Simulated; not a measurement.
Write a Python script for the Python package of the program (0.2.0) that makes a single point in a Gaussian basis of F2GaH, SMILES [F][GaH][F]. Level of theory: PBE, def2-TZVP basis, multiplicity 1, D4 dispersion.

Input file `f2gah.xyz`:
```text
4

F    -0.92660   -0.45870    1.13730
Ga    0.05780    0.10080   -0.26060
F     1.65720   -0.41330    0.33530
H    -0.73280    0.71100   -1.23230
```

Script `run_energy.py`:
```python
"""Electronic structure of the F2GaH molecule."""

import dft as az

system = az.Crystal.molecule_from_extxyz("f2gah.xyz")

model = (
    system.calculation()
    .basis(gaussian="def2-TZVP")
    .functional("pbe", dispersion="d4")
)
print(model.to_yaml())
result = model.run()
rep = result.report

for key in ("converged", "free_energy_ev", "reference_energy_ev", "n_frozen", "n_occupied", "n_virtual"):
    print(f"{key:22s} {rep[key]}")

field = rep["mean_field"]
print("<S^2> =", round(abs(field["state"]["spin_squared"]), 4), " all-electron relativity setting:", field["relativity"])
print("passes:", field["passes"])
if "symmetry" in field:
    print("occupied orbitals by irrep:", field["symmetry"]["occupied"])
```

```console
$ python run_energy.py
crystal:
  periodic: [false, false, false]
  atoms:
    - { symbol: F, position_ang: [-0.9266, -0.4587, 1.1373] }
    - { symbol: Ga, position_ang: [0.0578, 0.1008, -0.2606] }
    - { symbol: F, position_ang: [1.6572, -0.4133, 0.3353] }
    - { symbol: H, position_ang: [-0.7328, 0.711, -1.2323] }
basis:
  gaussian:
    orbitals: def2-TZVP
hamiltonian:
  xc: pbe
  dispersion: d4

converged              True
free_energy_ev         -57819.15514861937
reference_energy_ev    -57819.10878816704
n_frozen               0
n_occupied             [25, 25]
n_virtual              [91, 91]
<S^2> = 0.0  all-electron relativity setting: none
passes: {'evaluations': 15, 'products': 11}
occupied orbitals by irrep: [{'A': 25}, {'A': 25}]
```

Notes:
- Total energies depend on the basis set; only differences at equal settings carry meaning.
- The geometry is a force-field or estimated start, not a minimum of this method, and the basis set is short of its limit.
- Total less reference energy is the dispersion correction.
- It ran for 3.4 s on 1 thread of Arm Neoverse N1, with other jobs on the host, peak memory 0.18 GiB.
